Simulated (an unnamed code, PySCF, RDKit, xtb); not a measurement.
# Solving BSnHF, step by step

Given the formula BSnHF (odd number of electrons) and nothing else, which arrangement of the atoms is the most stable in the gas at 298.15 K, and what are its properties?

The funnel: GFN2-xTB relaxations, single points with a density functional, relaxations at BLYP-D3(BJ)/def2-SVP, harmonic vibrations, and a last energy at a higher level. All values are calculated.

3 further runs of the same task are left out: 3 set aside as unsound or not needed.

## 1. Drawing up candidates

A program enumerates the bonding patterns with one Lewis structure each (two rings at most, one unusual centre or charged pair), with their diastereomers. O–O, O–halogen and N–halogen bonds and N–N–N chains are not drawn. That gives 3 candidates.

```tsv
label	SMILES	spin
c025	[B]=[SnH][F]	doublet
c176	F[B]=[SnH]	doublet
c875	[BH]=[Sn][F]	doublet
```

Candidates are built by distance geometry, with a force field where one applies, in up to four conformers (letters a to d). 6 starts with atoms placed at random are added, to find patterns that the rules miss.

## 2. Search with GFN2-xTB

All 12 starts are relaxed the same way. One of them, c176b (enumerated, embedded by distance geometry and UFF), in full:

The input, start.xyz:

```xyz
4
c176b
B     -4.435851     3.701174     0.820417
F     -4.785446     3.690344     1.038500
Sn    -3.343609     3.494799     0.024510
H     -3.355900     2.591018    -1.680005
```

Launch:

```sh
xtb start.xyz --gfn 2 --opt --uhf 1
```

The program printed (excerpt; [...] marks lines left out):

```text
* xtb version 6.7.1
[...]
          :  # basis functions                  19          :
[...]
          :  # electrons                        15          :
[...]
          :  Hamiltonian                  GFN2-xTB          :
[...]
          :  net charge                          0          :
          :  unpaired electrons                  1          :
[...]
   *** convergence criteria satisfied after 12 iterations ***
[...]
   *** GEOMETRY OPTIMIZATION CONVERGED AFTER 29 ITERATIONS ***
[...]
   *** convergence criteria satisfied after 3 iterations ***
[...]
         ::                     SUMMARY                     ::
         :::::::::::::::::::::::::::::::::::::::::::::::::::::
         :: total energy              -8.564053655554 Eh    ::
         :: gradient norm              0.000532787806 Eh/a0 ::
         :: HOMO-LUMO gap              0.511584342418 eV    ::
         ::.................................................::
         :: SCC energy                -8.589102688826 Eh    ::
         :: -> isotropic ES            0.031854050957 Eh    ::
         :: -> anisotropic ES          0.002564560658 Eh    ::
         :: -> anisotropic XC         -0.004714657524 Eh    ::
         :: -> dispersion             -0.001631781014 Eh    ::
         :: repulsion energy           0.025049033272 Eh    ::
         :: add. restraining           0.000000000000 Eh    ::
         :: total charge              -0.000000000000 e     ::
         :::::::::::::::::::::::::::::::::::::::::::::::::::::
[...]
         8        0.9999           -0.3115867              -8.4787 (HOMO)
         9        0.0001           -0.2927863              -7.9671 (LUMO)
[...]
     #   Z          covCN         q      C6AA      α(0)
     1   5 B        2.567     0.284    18.005     7.254
     2   9 F        0.723    -0.270    11.997     4.090
     3  50 Sn       0.914     0.073   520.321    50.072
     4   1 H        0.932    -0.087     5.132     3.542
[...]
     #   Z sym  total        # sym  WBO       # sym  WBO       # sym  WBO
 ---------------------------------------------------------------------------
     1   5 B    3.288 --     3 Sn   1.255     2 F    1.103     4 H    0.930
     2   9 F    1.183 --     1 B    1.103
     3  50 Sn   1.370 --     1 B    1.255
     4   1 H    0.992 --     1 B    0.930
 ---------------------------------------------------------------------------
[...]
molecular dipole:
                 x           y           z       tot (Debye)
 q only:        0.853       0.085      -0.274
   full:        0.908       0.161      -0.160       2.380
molecular quadrupole (traceless):
[...]
          | TOTAL ENERGY               -8.564053655554 Eh   |
          | GRADIENT NORM               0.000532787806 Eh/α |
          | HOMO-LUMO GAP               0.511584342418 eV   |
           -------------------------------------------------
[...]
```

## 3. What the search left

12 of the 12 relaxations converged; 8 ended on a minimum already found. 4 distinct structures remain:

```tsv
label	start	SMILES after	spin	energy (kcal/mol)
c648	random and drawn	F[BH][Sn]	doublet	0.0
c176a	drawn and random	F[B]=[SnH]	doublet	13.9
c129	random and drawn	[BH][Sn][F] ‡	doublet	26.5
c025a	drawn	[B]=[SnH][F]	doublet	78.4
```

‡ marks the bonded skeleton alone, with all bonds drawn single: no Lewis structure was assigned that passes a check against the bond lengths.

GFN2-xTB has no spin polarisation, so it can't rank spin states and is rough for open shells.

## 4. Screening with a density functional

A choice of the minima (the low ones first, few conformers of a pattern, up to a cap) and the lowest that fell apart get a single point at r2SCAN-D4/def2-SVP on the tight-binding geometry, and one at HF/STO-3G for comparison. The first, c648:

The input, input.yaml:

```yaml
crystal:
  periodic: [false, false, false]
  atoms:
    - symbol: B
      position_ang: [0.926535, 0.400127, 0.699864]
    - symbol: F
      position_ang: [1.250006, 0.613979, -0.577288]
    - symbol: Sn
      position_ang: [-0.427452, -1.331964, 1.391534]
    - symbol: H
      position_ang: [1.413082, 1.193808, 1.436981]
basis:
  gaussian:
    orbitals: def2-SVP
total_charge: 0
magnetization:
  spin_polarized: true
  initial_magnetization: 1
hamiltonian:
  xc: {name: r2SCAN}
  dispersion: d4
scf:
  lower_state_search: off
output: {orbitals: {seedname: orbitals}}
```

Launch:

```sh
dft run input.yaml --threads 1 --pin off --max-ram 2610MiB --events-out events.jsonl --progress --plain --runs-dir runs
```

The program printed (excerpt; [...] marks lines left out):

```text
Warning: RAYON_NUM_THREADS=1 ignored (pool sized by the plan → 1); use --threads N
Functional definition: r2SCAN
  name "r2SCAN"
[...]
651 factors; their error is unknown
[...]
mean field -9238.41265268 eV, -339.5054029648 hartree, gradient 3.4e-6 eV, S^2 0.754325; 0 other end points of the search recorded, 0 dependent functions left out
reference -9238.41266396 eV, -339.5054033795 hartree; 19, 18 occupied and 40, 41 virtual orbitals, 651 factors
Total energy: -9238.42676875 eV, -339.5059217211 hartree
Checks for a lower state left out: stability, starts, cluster_reference, orbital_swaps, neighbouring_geometries, increment
```

It took 2.7 s on 1 thread of Intel Xeon Platinum 8259CL at 2.50GHz (Skylake/Cascade Lake), shared host.

Relative energies in kcal/mol, each column from its lowest structure that stays in one piece:

```tsv
label	SMILES	spin	GFN2-xTB	HF/STO-3G	r2SCAN-D4/def2-SVP
c648	F[BH][Sn]	doublet	0.0	0.0	0.0
c176a	F[B]=[SnH]	doublet	13.9	28.8	12.4
c129	[BH][Sn][F] ‡	doublet	26.5	83.9	47.2
c025a	[B]=[SnH][F]	doublet	78.4	142.3	104.4
```

‡ marks the bonded skeleton alone, with all bonds drawn single: no Lewis structure was assigned that passes a check against the bond lengths.

## 5. Relaxing the best candidates

3 candidates are relaxed at BLYP-D3(BJ)/def2-SVP (chosen among the lowest in one piece). The first, c648:

The input, input.yaml:

```yaml
crystal:
  periodic: [false, false, false]
  atoms:
    - {symbol: B, position_ang: [0.926535, 0.400127, 0.699864]}
    - {symbol: F, position_ang: [1.250006, 0.613979, -0.577288]}
    - {symbol: Sn, position_ang: [-0.427452, -1.331964, 1.391534]}
    - {symbol: H, position_ang: [1.413082, 1.193808, 1.436981]}
basis:
  gaussian:
    orbitals: def2-SVP
magnetization:
  spin_polarized: true
  initial_magnetization: 1
hamiltonian:
  xc: {name: BLYP}
  dispersion: d3bj
relax:
  f_tol: 0.003
```

Launch:

```sh
dft run input.yaml --threads 1 --pin off --max-ram 2610MiB --events-out events.jsonl --progress --plain --runs-dir runs
```

The program printed:

```text
Warning: RAYON_NUM_THREADS=1 ignored (pool sized by the plan → 1); use --threads N
The last accepted step is kept in runs//last_step.txt (removed where the run ends without a failure and the disk answers)
Functional definition: BLYP
  name "BLYP"
  parameter beta = 0.0042
  parameter a = 0.04918
  parameter b = 0.132
  parameter c = 0.2533
  parameter d = 0.349
  exchange = b88_x(beta = beta)
  correlation = lyp_c(a = a, b = b, c = c, d = d)
651 factors; their error is unknown
mean field evaluation 1: about -9230.4725 eV, gradient 2.8e1 eV
mean field evaluation 2: about -9124.9638 eV, gradient 1.2e2 eV
mean field evaluation 4: about -9235.2591 eV, gradient 1.2e1 eV
mean field evaluation 8: about -9236.1287 eV, gradient 1.7e-1 eV
mean field evaluation 16: about -9236.1113 eV, gradient 1.5e-4 eV
mean field evaluation 32: about -9229.2472 eV, gradient 1.4e1 eV
mean field -9236.11132490 eV, -339.4208307289 hartree, gradient 1.3e-5 eV, S^2 0.751014; 8 other end points of the search recorded, 0 dependent functions left out
the calculation of the forces begins
reference -9236.11159174 eV, -339.4208405351 hartree; 19, 18 occupied and 40, 41 virtual orbitals, 651 factors
relax step   1: F+E_penalty+E_count = -9236.25391234 eV  Δ(F+E_penalty+E_count) = +0.000e0 eV  max|allowed force component| = 8.557e-1 eV/Å  Δτ_max = 0.0000 Å  (155 SCF iters, accepted)
these checks for a lower state are left out or cut short: starts, cluster_reference, orbital_swaps, neighbouring_geometries, increment
651 factors; their error is unknown
mean field evaluation 64: about -9236.1649 eV, gradient 1.9e-2 eV
mean field -9236.14573117 eV, -339.4220951359 hartree, gradient 1.7e-5 eV, S^2 0.751020; 0 other end points of the search recorded, 0 dependent functions left out
the calculation of the forces begins
reference -9236.14599954 eV, -339.4221049985 hartree; 19, 18 occupied and 40, 41 virtual orbitals, 651 factors
relax step   2: F+E_penalty+E_count = -9236.28765364 eV  Δ(F+E_penalty+E_count) = -3.374e-2 eV  max|allowed force component| = 2.227e-1 eV/Å  Δτ_max = 0.0375 Å  (35 SCF iters, accepted)
these checks for a lower state are left out or cut short: starts, cluster_reference, orbital_swaps, neighbouring_geometries, increment
651 factors; their error is unknown
mean field -9236.14826629 eV, -339.4221883000 hartree, gradient 1.7e-5 eV, S^2 0.751031; 0 other end points of the search recorded, 0 dependent functions left out
the calculation of the forces begins
reference -9236.14853461 eV, -339.4221981605 hartree; 19, 18 occupied and 40, 41 virtual orbitals, 651 factors
relax step   3: F+E_penalty+E_count = -9236.29055347 eV  Δ(F+E_penalty+E_count) = -2.900e-3 eV  max|allowed force component| = 8.071e-2 eV/Å  Δτ_max = 0.0199 Å  (35 SCF iters, accepted)
[... 5 lines left out ...]
relax step   4: F+E_penalty+E_count = -9236.29131867 eV  Δ(F+E_penalty+E_count) = -7.652e-4 eV  max|allowed force component| = 2.971e-2 eV/Å  Δτ_max = 0.0105 Å  (35 SCF iters, accepted)
[... 5 lines left out ...]
relax step   5: F+E_penalty+E_count = -9236.29141821 eV  Δ(F+E_penalty+E_count) = -9.954e-5 eV  max|allowed force component| = 2.673e-2 eV/Å  Δτ_max = 0.0034 Å  (29 SCF iters, accepted)
[... 6 lines left out ...]
relax step   6: F+E_penalty+E_count = -9236.29146477 eV  Δ(F+E_penalty+E_count) = -4.656e-5 eV  max|allowed force component| = 9.739e-3 eV/Å  Δτ_max = 0.0027 Å  (27 SCF iters, accepted)
[... 5 lines left out ...]
relax step   7: F+E_penalty+E_count = -9236.29151641 eV  Δ(F+E_penalty+E_count) = -5.163e-5 eV  max|allowed force component| = 6.344e-3 eV/Å  Δτ_max = 0.0052 Å  (32 SCF iters, accepted)
these checks for a lower state are left out or cut short: starts, cluster_reference, orbital_swaps, neighbouring_geometries, increment
651 factors; their error is unknown
mean field -9236.14917581 eV, -339.4222217243 hartree, gradient 2.0e-5 eV, S^2 0.751039; 0 other end points of the search recorded, 0 dependent functions left out
the calculation of the forces begins
reference -9236.14944358 eV, -339.4222315647 hartree; 19, 18 occupied and 40, 41 virtual orbitals, 651 factors
relax step   8: F+E_penalty+E_count = -9236.29151717 eV  Δ(F+E_penalty+E_count) = -7.637e-7 eV  max|allowed force component| = 1.618e-3 eV/Å  Δτ_max = 0.0004 Å  (27 SCF iters, accepted)
651 factors; their error is unknown
mean field evaluation 128: about -9236.1492 eV, gradient 6.7e-3 eV
mean field evaluation 160: about -9235.7343 eV, gradient 4.3e-1 eV
mean field -9236.14917581 eV, -339.4222217243 hartree, gradient 2.0e-5 eV, S^2 0.751039; 8 other end points of the search recorded, 0 dependent functions left out
the calculation of the forces begins
reference -9236.14944358 eV, -339.4222315647 hartree; 19, 18 occupied and 40, 41 virtual orbitals, 651 factors
Total energy: -9236.29178494 eV, -339.4274625132 hartree
Atom 0 at     0.930617     0.396510     0.658265 Å, force    -0.000044     0.000277     0.001618 eV/Å
Atom 1 at     1.263795     0.626332    -0.622641 Å, force     0.000344     0.000193    -0.001458 eV/Å
Atom 2 at    -0.425508    -1.322913     1.424190 Å, force    -0.000023    -0.000031     0.000070 eV/Å
Atom 3 at     1.393267     1.176021     1.491276 Å, force    -0.000276    -0.000438    -0.000230 eV/Å
Dipole moment:    -0.121162    -0.145649     0.113672 e Å
```

Run time: 24 s. Hardware: 1 thread of Intel Xeon Platinum 8259CL at 2.50GHz (Skylake/Cascade Lake), shared host.

Energy change by step (eV): 0.0000, -0.0337, -0.0366, -0.0374, -0.0375, -0.0376, -0.0376, -0.0376.

After the run. Bond lengths: B1–F2 1.343 Å, B1–Sn3 2.320 Å, B1–H4 1.231 Å. Angles: F2–B1–Sn3 125.9°, F2–B1–H4 116.3°, Sn3–B1–H4 117.7°.

## 6. Ranking at BLYP-D3(BJ)/def2-SVP

```tsv
label	spin	r2SCAN-D4/def2-SVP (kcal/mol)	BLYP-D3(BJ)/def2-SVP, relaxed (kcal/mol)	time	note
c648	doublet	0.0	0.0	24 s	
c129	doublet	47.2	0.0	42 s	same minimum as c648
c176a	doublet	12.4	0.0	53 s	same minimum as c648
```

c648: Bond lengths: B1–F2 1.343 Å, B1–Sn3 2.320 Å, B1–H4 1.231 Å. Angles: F2–B1–Sn3 125.9°, F2–B1–H4 116.3°, Sn3–B1–H4 117.7°.

c129: Bond lengths: B1–F2 1.343 Å, B1–Sn3 2.320 Å, B1–H4 1.231 Å. Angles: F2–B1–Sn3 125.9°, F2–B1–H4 116.3°, Sn3–B1–H4 117.7°.

c176a: Bond lengths: B1–F2 1.343 Å, B1–Sn3 2.320 Å, B1–H4 1.231 Å. Angles: F2–B1–Sn3 125.9°, F2–B1–H4 116.3°, Sn3–B1–H4 117.8°.

## 7. Vibrations and thermal terms

The lowest few in one piece go on as finalists. Harmonic vibrations at BLYP-D3(BJ)/def2-SVP test each finalist and give the zero-point energy and the thermal terms. The first, c648:

The input, input.yaml:

```yaml
basis:
  gaussian:
    orbitals: def2-SVP
crystal:
  periodic: [false, false, false]
  atoms:
    - {symbol: B, position_ang: [0.930617, 0.396510, 0.658265]}
    - {symbol: F, position_ang: [1.263795, 0.626332, -0.622641]}
    - {symbol: Sn, position_ang: [-0.425508, -1.322913, 1.424190]}
    - {symbol: H, position_ang: [1.393267, 1.176021, 1.491276]}
magnetization:
  spin_polarized: true
  initial_magnetization: 1
hamiltonian:
  xc: {name: BLYP}
  dispersion: d3bj
scf:
  lower_state_search: off
phonons: {}
```

Launch:

```sh
dft run input.yaml --threads 1 --pin off --max-ram 2610MiB --events-out events.jsonl --progress --plain --runs-dir runs
```

The program printed (excerpt; [...] marks lines left out):

```text
Warning: RAYON_NUM_THREADS=1 ignored (pool sized by the plan → 1); use --threads N
[... 2 set-up lines as earlier in the session ...]
[...]
651 factors; their error is unknown
[...]
mean field -9236.14917592 eV, -339.4222217283 hartree, gradient 6.2e-6 eV, S^2 0.751039; 0 other end points of the search recorded, 0 dependent functions left out
[...]
reference -9236.14944365 eV, -339.4222315672 hartree; 19, 18 occupied and 40, 41 virtual orbitals, 651 factors
[...]
651 factors; their error is unknown
mean field -9236.14914254 eV, -339.4222205018 hartree, gradient 1.4e-6 eV, S^2 0.751038; 0 other end points of the search recorded, 0 dependent functions left out
[...]
reference -9236.14941030 eV, -339.4222303417 hartree; 19, 18 occupied and 40, 41 virtual orbitals, 651 factors
[...]
651 factors; their error is unknown
[...]
651 factors; their error is unknown
mean field -9236.14915061 eV, -339.4222207981 hartree, gradient 1.0e-6 eV, S^2 0.751038; 0 other end points of the search recorded, 0 dependent functions left out
[...]
reference -9236.14941826 eV, -339.4222306343 hartree; 19, 18 occupied and 40, 41 virtual orbitals, 651 factors
Total energy: -9236.29178501 eV, -339.4274625157 hartree
Atom 0 at     0.930617     0.396510     0.658265 Å, force    -0.000036     0.000284     0.001583 eV/Å
Atom 1 at     1.263795     0.626332    -0.622641 Å, force     0.000337     0.000189    -0.001428 eV/Å
Atom 2 at    -0.425508    -1.322913     1.424190 Å, force    -0.000024    -0.000032     0.000074 eV/Å
Atom 3 at     1.393267     1.176021     1.491276 Å, force    -0.000278    -0.000441    -0.000229 eV/Å
Dipole moment:    -0.121163    -0.145650     0.113672 e Å
Vibrations: 145.64 355.59 574.95 1051.91 1217.77 2410.42 cm⁻¹, zero-point energy 0.356844 eV
Checks for a lower state left out: stability, starts, cluster_reference, orbital_swaps, neighbouring_geometries, increment
```

It took 28 s on 1 thread of Intel Xeon Platinum 8259CL at 2.50GHz (Skylake/Cascade Lake), shared host.

## 8. Zero-point energy and free-energy terms

At 298.15 K and 1 atm, ideal gas, rigid rotor and harmonic oscillator:

```tsv
label	SMILES	spin	point group	lowest mode (cm⁻¹)	zero-point (kcal/mol)	G − E (kcal/mol)
c648	F[BH][Sn]	doublet	Cs	146	8.2	-9.8
```

## 9. The final energy

Single points at CCSD(T)/def2-TZVP on the refined geometries decide the order.

c648, CCSD(T)/def2-TZVP:

The input, input.yaml:

```yaml
crystal:
  periodic: [false, false, false]
  atoms:
    - {symbol: B, position_ang: [0.930617, 0.396510, 0.658265]}
    - {symbol: F, position_ang: [1.263795, 0.626332, -0.622641]}
    - {symbol: Sn, position_ang: [-0.425508, -1.322913, 1.424190]}
    - {symbol: H, position_ang: [1.393267, 1.176021, 1.491276]}
basis:
  gaussian: {orbitals: def2-TZVP}
magnetization: {spin_polarized: true, initial_magnetization: 1}
correlation: {method: ccsd_t, frozen_orbitals: {F: 1, B: 1, H: 0, Sn: 4}}
scf: {omitted_lower_state_checks: [cluster_reference]}
```

Launch:

```sh
dft run input.yaml --threads 1 --pin off --max-ram 2610MiB --events-out events.jsonl --progress --plain --runs-dir runs
```

The program printed (excerpt; [...] marks lines left out):

```text
Warning: RAYON_NUM_THREADS=1 ignored (pool sized by the plan → 1); use --threads N
Functional definition: HF
  name "HF"
[...]
938 factors; integrals over basis functions are off by at most 1.1e-3 eV
[...]
mean field -9200.91149331 eV, -338.1272607775 hartree, gradient 3.1e-6 eV, S^2 0.778380; 6 other end points of the search recorded, 0 dependent functions left out
6 core orbitals not correlated: weight in the atoms' cores, before any rotation towards them, 1.000 or more for the frozen orbitals, at most 0.000 for the correlated occupied ones
reference -9200.91149331 eV, -338.1272607775 hartree; 13, 12 occupied and 99, 100 virtual orbitals, 938 factors
second order -16.96852454 eV of doubles, -0.00000000 eV of singles
cycle   1  -16.70636224 eV  change    2.6e-1 eV  update   1.0e-1
[...]
cycle  14  -17.21296939 eV  change   -1.8e-5 eV  update   2.9e-5
perturbative correction -0.52454468 eV, -0.0192766613 hartree
Total energy: -9218.64900738 eV, -338.7791023964 hartree
Checks for a lower state left out: cluster_reference
```

It took 80 s on 1 thread of Intel Xeon Platinum 8259CL at 2.50GHz (Skylake/Cascade Lake), shared host; peak memory 1.3 GiB.

## 10. Free energies and the winner

Energies in kcal/mol from c648; G adds the thermal terms to the CCSD(T)/def2-TZVP energy. The columns left of the relaxed level are at the tight-binding geometries.

```tsv
label	SMILES	spin	GFN2-xTB	HF/STO-3G	r2SCAN-D4/def2-SVP	BLYP-D3(BJ)/def2-SVP	HF/def2-TZVP	MP2/def2-TZVP	CCSD(T)/def2-TZVP	G	share at equilibrium	T1
c648	F[BH][Sn]	doublet	0.0	0.0	0.0	0.0	0.0	0.0	0.0	0.0	100.0 %	0.020
```

Lowest found: c648, `F[BH][Sn]`, a doublet of point group Cs. Bond lengths: B1–F2 1.343 Å, B1–Sn3 2.320 Å, B1–H4 1.231 Å. Angles: F2–B1–Sn3 125.9°, F2–B1–H4 116.3°, Sn3–B1–H4 117.7°.

```xyz
4

B     0.9306    0.3965    0.6583
F     1.2638    0.6263   -0.6226
Sn   -0.4255   -1.3229    1.4242
H     1.3933    1.1760    1.4913
```

## 11. Density, orbitals and dipole (PBE0/def2-TZVPD)

The input, input.yaml:

```yaml
crystal:
  periodic: [false, false, false]
  atoms:
    - {symbol: B, position_ang: [0.930617, 0.396510, 0.658265]}
    - {symbol: F, position_ang: [1.263795, 0.626332, -0.622641]}
    - {symbol: Sn, position_ang: [-0.425508, -1.322913, 1.424190]}
    - {symbol: H, position_ang: [1.393267, 1.176021, 1.491276]}
basis:
  gaussian:
    orbitals: def2-TZVPD
magnetization:
  spin_polarized: true
  initial_magnetization: 1
hamiltonian:
  xc: {name: PBE0}
output: {forces: true, orbitals: {seedname: orbitals}}
```

Launch:

```sh
dft run input.yaml --threads 1 --pin off --max-ram 2610MiB --events-out events.jsonl --progress --plain --runs-dir runs
```

The program printed (excerpt; [...] marks lines left out):

```text
Warning: RAYON_NUM_THREADS=1 ignored (pool sized by the plan → 1); use --threads N
Functional definition: PBE0
  name "PBE0"
[...]
901 factors; their error is unknown
[...]
mean field -9238.81566647 eV, -339.5202134487 hartree, gradient 1.7e-5 eV, S^2 0.753432; 4 other end points of the search recorded, 0 dependent functions left out
[...]
reference -9238.81570255 eV, -339.5202147746 hartree; 19, 18 occupied and 123, 124 virtual orbitals, 901 factors
Total energy: -9238.81570255 eV, -339.5202147746 hartree
Atom 0 at     0.930617     0.396510     0.658265 Å, force     0.043172     0.050331    -0.049754 eV/Å
Atom 1 at     1.263795     0.626332    -0.622641 Å, force    -0.143766    -0.100384     0.545928 eV/Å
Atom 2 at    -0.425508    -1.322913     1.424190 Å, force     0.222201     0.274692    -0.165333 eV/Å
Atom 3 at     1.393267     1.176021     1.491276 Å, force    -0.121607    -0.224640    -0.330841 eV/Å
Dipole moment:    -0.147491    -0.171507     0.171225 e Å
```

Wall time 12 s (1 thread of Intel Xeon Platinum 8259CL at 2.50GHz (Skylake/Cascade Lake), shared host).

[end of part 1 of 2]
